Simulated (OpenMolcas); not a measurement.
# Ag⁵⁺ among point charges: CASSCF and CASPT2 levels and susceptibility

Aim: the splitting of the states of Ag⁵⁺ in the field of 6 point charges, its lowest levels with spin-orbit coupling and its magnetic susceptibility.

The numbers are computed with OpenMolcas 26.06 (state-averaged CASSCF and CASPT2, spin-orbit coupling by RASSI with atomic mean-field integrals), except any that are marked as measured or tabulated.

## (1) The system

| Property | Result |
| --- | --- |
| Species | Ag⁵⁺ (silver, Z = 47, 42 electrons) |
| Basis | ANO-RCC-VDZP [6s5p3d1f], 43 functions |
| Scalar Hamiltonian | DKH2, point nucleus |
| Inactive shells | 1s 2s 2p 3s 3p 3d 4s 4p |
| Active space | 6 electrons in 5 orbitals (4d) |
| Some configurations of this space | 4d6 |
| Orbitals | optimised for each spin and parity, averaged over all roots |

The outer shells:

4d6
```
4d [↑↓][↑ ][↑ ][↑ ][↑ ]
```

The ion sits among 6 point charges of -1.7 e arranged as an octahedron (Oh), 2.36 Å from the ion.

Each step is its own input file, run in one work folder so that later steps find the files of earlier ones. Labels, J, g values, rates, χT and fits are worked out afterwards by a script from the matrices that RASSI stores. The input lists half of the charges; inversion (Group=XYZ) makes the rest.

## (2) One- and two-electron integrals

File a.inp:

```
&GATEWAY
Coord
1

Ag 0.0 0.0 0.0
Basis=ANO-RCC-VDZP
Group=XYZ
NoMove
AngMom=0.0 0.0 0.0
AMFI
XField
3 Angstrom 0
2.360000 0.000000 0.000000 -1.700000
0.000000 2.360000 0.000000 -1.700000
0.000000 0.000000 2.360000 -1.700000
&SEWARD
```

Launch:

```
$ OMP_NUM_THREADS=1 MOLCAS_MEM=1689 MOLCAS_PROJECT=a pymolcas a.inp > a.log
```

Log:

```text
Basis set label: AG.ANO-RCC...6S5P3D1F.

      Electronic valence basis set:
      ------------------
      Associated Effective Charge  47.000000 au
      Associated Actual Charge     47.000000 au
      Nuclear Model: Point charge

      Shell  nPrim  nBasis  Cartesian Spherical Contaminant
         s      21       6        X
         p      18       5        X
         d      13       3                 X
         f       6       1                 X
                  Relativistic Douglas-Kroll-Hess integrals:
                    - DKH order of Hamiltonian: 2
                    - DKH order of Properties : 0
                  Atomic mean-field integrals
```

## (3) CASSCF: quintets of even parity, 5 roots

File a.inp:

```
&RASSCF
FileOrb=start.orb
Symmetry=1
Spin=5
nActEl=6 0 0
Inactive=9 9
Ras2=5 0
CIRoot=5 5 1
SDav=5
CIMx=300
Iter=120 100
PrWF=0.3
OrbListing=Nothing
MaxOrb=0
>>> COPY $Project.JobIph JOB001
```

Launch:

```
$ OMP_NUM_THREADS=1 MOLCAS_MEM=1689 MOLCAS_PROJECT=a pymolcas a.inp > a.log
```

start.orb holds the contracted functions of the basis, ordered by shell, or the orbitals of the step before.

Log, shortened:

```text
[...]
      Number of active orbitals                  5
[...]
      Spin quantum number                      2.0
[...]
      Active orbitals                            5   0
[...]
      Number of CSFs                             5
      Number of root(s) required                 5
[...]
      Convergence after  7 iterations
[...]
      Natural orbitals and occupation numbers for root  1
      sym 1:   1.000000   1.000000   1.000000   2.000000   1.000000
      Natural orbitals and occupation numbers for root  2
      sym 1:   2.000000   1.000000   1.000000   1.000000   1.000000
      Natural orbitals and occupation numbers for root  3
      sym 1:   1.000000   2.000000   1.000000   1.000000   1.000000
::    RASSCF root number  1 Total energy:  -5316.90015926
::    RASSCF root number  2 Total energy:  -5316.90015926
::    RASSCF root number  3 Total energy:  -5316.90015926
::    RASSCF root number  4 Total energy:  -5316.89166317
::    RASSCF root number  5 Total energy:  -5316.89166317
```

## (4) Reference wave functions, triplets of even parity, 45 roots

File a.inp:

```
&RASSCF
FileOrb=start.orb
Symmetry=1
Spin=3
nActEl=6 0 0
Inactive=9 9
Ras2=5 0
CIRoot=45 45 1
SDav=45
CIMx=300
Iter=120 100
PrWF=0.3
OrbListing=Nothing
MaxOrb=0
>>> COPY $Project.JobIph JOB002
```

Log, shortened:

```text
[...]
      Number of active orbitals                  5
[...]
      Spin quantum number                      1.0
[...]
      Active orbitals                            5   0
[...]
      Number of CSFs                            45
      Number of root(s) required                45
[...]
      Convergence after  7 iterations
[...]
      Natural orbitals and occupation numbers for root  1
      sym 1:   1.633283   0.886315   0.603236   1.339170   1.537996
      Natural orbitals and occupation numbers for root  2
      sym 1:   0.516233   1.628090   0.977717   1.286139   1.591822
      Natural orbitals and occupation numbers for root  3
      sym 1:   0.835051   1.505207   0.652264   1.631820   1.375658
::    RASSCF root number  1 Total energy:  -5316.79897840
::    RASSCF root number  2 Total energy:  -5316.79897840
::    RASSCF root number  3 Total energy:  -5316.79897840
[...]
::    RASSCF root number 27 Total energy:  -5316.76313985
::    RASSCF root number 28 Total energy:  -5316.76313985
::    RASSCF root number 29 Total energy:  -5316.76313985
::    RASSCF root number 30 Total energy:  -5316.76303047
```

## (5) Reference wave functions, singlets of even parity, 50 roots

File a.inp:

```
&RASSCF
FileOrb=start.orb
Symmetry=1
Spin=1
nActEl=6 0 0
Inactive=9 9
Ras2=5 0
CIRoot=50 50 1
SDav=50
CIMx=300
Iter=120 100
PrWF=0.3
OrbListing=Nothing
MaxOrb=0
>>> COPY $Project.JobIph JOB003
```

Launch:

```
$ OMP_NUM_THREADS=1 MOLCAS_MEM=1689 MOLCAS_PROJECT=a pymolcas a.inp > a.log
```

Log, shortened:

```text
[...]
      Number of active orbitals                  5
[...]
      Spin quantum number                      0.0
[...]
      Active orbitals                            5   0
[...]
      Number of CSFs                            50
      Number of root(s) required                50
[...]
      Convergence after  7 iterations
[...]
      Natural orbitals and occupation numbers for root  1
      sym 1:   0.272952   1.818032   0.272952   1.818032   1.818032
      Natural orbitals and occupation numbers for root  2
      sym 1:   1.863929   1.074993   0.939090   1.793775   0.328213
      Natural orbitals and occupation numbers for root  3
      sym 1:   0.906596   1.871417   0.360395   1.751888   1.109704
::    RASSCF root number  1 Total energy:  -5316.75294441
::    RASSCF root number  2 Total energy:  -5316.74885584
::    RASSCF root number  3 Total energy:  -5316.74885584
[...]
::    RASSCF root number 27 Total energy:  -5316.68935845
::    RASSCF root number 28 Total energy:  -5316.68935845
::    RASSCF root number 29 Total energy:  -5316.66677104
::    RASSCF root number 30 Total energy:  -5316.66522308
```

## (6) RASSI: spin-orbit coupling between the states

File a.inp:

```
&RASSI
NrOfJobIphs=3 5 45 50
1 2 3 4 5
1 2 3 4 5 6 7 8 9 10 11 12 13 14 15 16 17 18 19 20 21 22 23 24 25 26 27
28 29 30 31 32 33 34 35 36 37 38 39 40 41 42 43 44 45
1 2 3 4 5 6 7 8 9 10 11 12 13 14 15 16 17 18 19 20 21 22 23 24 25 26 27
28 29 30 31 32 33 34 35 36 37 38 39 40 41 42 43 44 45 46 47 48 49 50
IphNames
JOB001
JOB002
JOB003
EJob
SpinOrbit
DIPRint=1.0
SOCoupling=1000.0
Subsets=2
Property=9
'ANGMOM' 1 'ANGMOM' 2 'ANGMOM' 3 'MLTPL  1' 1 'MLTPL  1' 2 'MLTPL  1' 3
'AMFI' 1 'AMFI' 2 'AMFI' 3
SOProperty=3
'ANGMOM' 1 'ANGMOM' 2 'ANGMOM' 3
```

Log, shortened:

```text
SPIN-FREE ENERGIES:
  (Shifted by EMIN (a.u.) =      -5316.9001592551)
 SF State       Relative EMIN(au)   Rel lowest level(eV)    D:o, cm**(-1)      L_eff
     1             0.0000000000        0.0000000000              0.0000         2.0
     2             0.0000000000        0.0000000000              0.0000         2.0
     3             0.0000000000        0.0000000000              0.0000         2.0
     4             0.0084960853        0.2311902590           1864.6752         2.0
     5             0.0084960853        0.2311902590           1864.6752         2.0
     6             0.1011808507        2.7532712102          22206.6299         4.8
     7             0.1011808507        2.7532712102          22206.6299         4.8
     8             0.1011808507        2.7532712102          22206.6299         4.8
     9             0.1038766865        2.8266286387          22798.2975         4.9
    10             0.1038766865        2.8266286387          22798.2975         4.9
[...]
Eigenvalues of complex Hamiltonian:
   -----------------------------------
  (Shifted by EMIN (a.u.) =      -5316.9001592551)
 SO State       Relative EMIN(au)   Rel lowest level(eV)    D:o, cm**(-1)     J-value
     1            -0.0134470157        0.0000000000              0.0000         3.2
     2            -0.0134470157        0.0000000000              0.0000         3.2
     3            -0.0134470157        0.0000000000              0.0000         3.0
     4            -0.0120012343        0.0393417157            317.3123         3.4
     5            -0.0120012343        0.0393417157            317.3123         2.9
     6            -0.0114765376        0.0536194406            432.4700         3.7
     7            -0.0114765376        0.0536194406            432.4700         3.5
     8            -0.0114765376        0.0536194406            432.4700         2.0
     9            -0.0105568052        0.0786466329            634.3279         3.1
    10            -0.0012045218        0.3331352288           2686.9168         2.0
    11            -0.0012045218        0.3331352288           2686.9168         2.9
[...]
```

These steps: 38 s of run time, 1 thread, shared host.

Spin-free states, with their symmetry labels:

| state | degeneracy | E (cm-1) | free-ion L (%) |
| --- | --- | --- | --- |
| 5T2 | 3 | 0 | D (100) |
| 5E | 2 | 1865 | D (100) |
| 3T1 | 3 | 22207 | H (91) |
| 3T2 | 3 | 22798 | H (96) |
| 3T1 | 3 | 23757 | H (82) |
| 3E | 2 | 24089 | H (98) |
| 3T1 | 3 | 25955 | P (69) |
| 3T2 | 3 | 26857 | F (78) |
| 3T1 | 3 | 27358 | F (61) |
| 3A2 | 1 | 27524 | F (100) |
| 3T2 | 3 | 28338 | G (81) |
| 3E | 2 | 29228 | G (98) |
| 3T1 | 3 | 30072 | G (83) |
| 3A1 | 1 | 30096 | G (100) |
| 1A1 | 1 | 32310 | I (71) |
| 1T1 | 3 | 33207 | I (84) |
| 1T2 | 3 | 34063 | I (98) |
| 1E | 2 | 35439 | I (71) |
| 1A2 | 1 | 35482 | I (100) |
| 1T2 | 3 | 35695 | I (95) |
| 1A1 | 1 | 36185 | G (67) |
| 3T2 | 3 | 36536 | D (99) |
| 1T1 | 3 | 36701 | G (84) |
| 1E | 2 | 37206 | G (71) |

With spin-orbit coupling:

```csv
E (cm-1),Degeneracy,Label,2S+1
0.0,3,T2,5
317.3,2,E,5
432.5,3,T1,5
634.3,1,A1,5
2687,3,T1,5
3102,3,T2,5
4351,1,A2,5
4909,3,T2,5
5170,2,E,5
5891,3,T1,5
6320,1,A1,5
22512,1,A1,3
22908,2,E,3
23153,3,T1,3
23335,3,T2,3
23990,1,A2,3
24081,2,E,3
24260,3,T2,3
24389,3,T1,3
24925,3,T2,3
24935,2,E,3
25063,3,T2,3
25125,3,T1,3
25301,1,A1,3
```

The table of states holds 24 of 43 computed; the rest, higher up, is left out.

Powder χT (cm³ K/mol): 3.63 at 2 K, 3.65 at 5 K, 3.69 at 10 K, 3.76 at 20 K, 3.99 at 50 K, 4.35 at 100 K, 4.65 at 150 K, 4.87 at 200 K, 5.03 at 250 K, 5.13 at 300 K.

Orbitals of the lowest block (energies include the constant potential of the surroundings):

| shell | space | energy (hartree) | mean occupation | ⟨r²⟩ (bohr²) |
| --- | --- | --- | --- | --- |
| 1s | inactive | -942.5201 | 2.000 | 0.00127 |
| 2s | inactive | -142.4315 | 2.000 | 0.0213 |
| 2p | inactive | -127.6554 | 6.000 | 0.0169 |
| 3s | inactive | -27.9232 | 2.000 | 0.154 |
| 3p | inactive | -22.9322 | 6.000 | 0.155 |
| 3d | inactive | -15.0337 | 10.000 | 0.141 |
| 4s | inactive | -4.7165 | 2.000 | 0.939 |
| 4p | inactive | -3.1297 | 6.000 | 1.07 |
| 4d | RAS2 |  | 6.000 | 1.58 |

(Part 1 of 2 ends here.)

Run times: of two timed runs behind this, the shorter took 11 s of wall time and the longer 38 s, on one thread (processor not recorded).
